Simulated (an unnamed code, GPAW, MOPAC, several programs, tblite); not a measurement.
**What each method gives for CSiClCl (chair-type functionalised monolayer)**

A free-standing chair-type functionalised monolayer of CSiClCl, relaxed with r2SCAN in the unnamed code, was computed with several methods. The sheet's in-plane cell has a = 3.253 Å, b = 3.253 Å (γ = 120.0°), and its outermost atoms lie 4.40 Å apart along the normal. C is surrounded by 1 Cl at 1.83 Å and 3 Si at 1.95 Å; Si is surrounded by 3 C at 1.95 Å and 1 Cl at 2.03 Å; Cl is surrounded by 1 C at 1.83 Å; Cl is surrounded by 1 Si at 2.03 Å. The cell comes from a prototype generator: it can be a known phase or a hypothetical one. Spin polarisation is off.

```xyz
4
Lattice="3.2531 0.0000 0.0000 -1.6265 2.8172 0.0000 0.0000 0.0000 32.4911" Properties=species:S:1:pos:R:3 pbc="T T F"
C     0.0000    1.8782   10.2468
Si    1.6265    0.9391    9.7072
Cl    0.0000    1.8782   12.0792
Cl    1.6265    0.9391    7.6753
```
Periodic in the plane only; c spans the vacuum.

Gaps and times are for a single point on this cell. Times are rough, from shared hosts (Arm Neoverse V1), and each method has its own mesh and cell size. PM6 (MOPAC), PM7 (MOPAC), GFN1-xTB (tblite), GFN2-xTB (tblite) treat a cluster of cells at its zone centre, which samples few k points: where these miss a band edge, the gap comes out too large for that reason alone. Gaps from k meshes are read at a limited set of points (mesh, symmetry points, PBE's band edges), so each method's own least gap may be somewhat smaller. xTB and the PM methods were fitted mostly to molecules, and can miss a solid's gap by electronvolts. Minimal bases can be far off for gaps. GLLB-SC's gap includes the derivative discontinuity. d marks a direct gap, i an indirect one (no mark: not told apart).

| method | kind | gap (eV) | atoms computed | processor time |
| --- | --- | --- | --- | --- |
| GFN1-xTB (tblite) | tight binding | 4.03 | 36 | – |
| GFN2-xTB (tblite) | tight binding | 3.63 | 36 | – |
| light PBE (260 eV and a coarse mesh) | light plane-wave | 2.23 d | 4 | 3.7 s |
| PM7 (MOPAC) | semi-empirical | 7.86 | 36 | – |
| PM6 (MOPAC) | semi-empirical | 7.94 | 36 | – |
| PBE/single zeta (GPAW) | small basis | 1.70 d | 4 | – |
| PBE | semilocal | 2.23 d | 4 | 14 s |
| r2SCAN | semilocal | 2.66 d | 4 | 35 s |
| GLLB-SC (GPAW) | model potential | 4.13 | 4 | – |

Against r2SCAN (2.66 eV) and with closed or daggered gaps left aside, the nearest gap at the points sampled is that of PBE (-0.43 eV) and the farthest that of PM6 (MOPAC) (+5.28 eV). r2SCAN is only a yardstick of convenience: semilocal gaps usually lie below measured ones, which GLLB-SC and hybrids aim to mend.
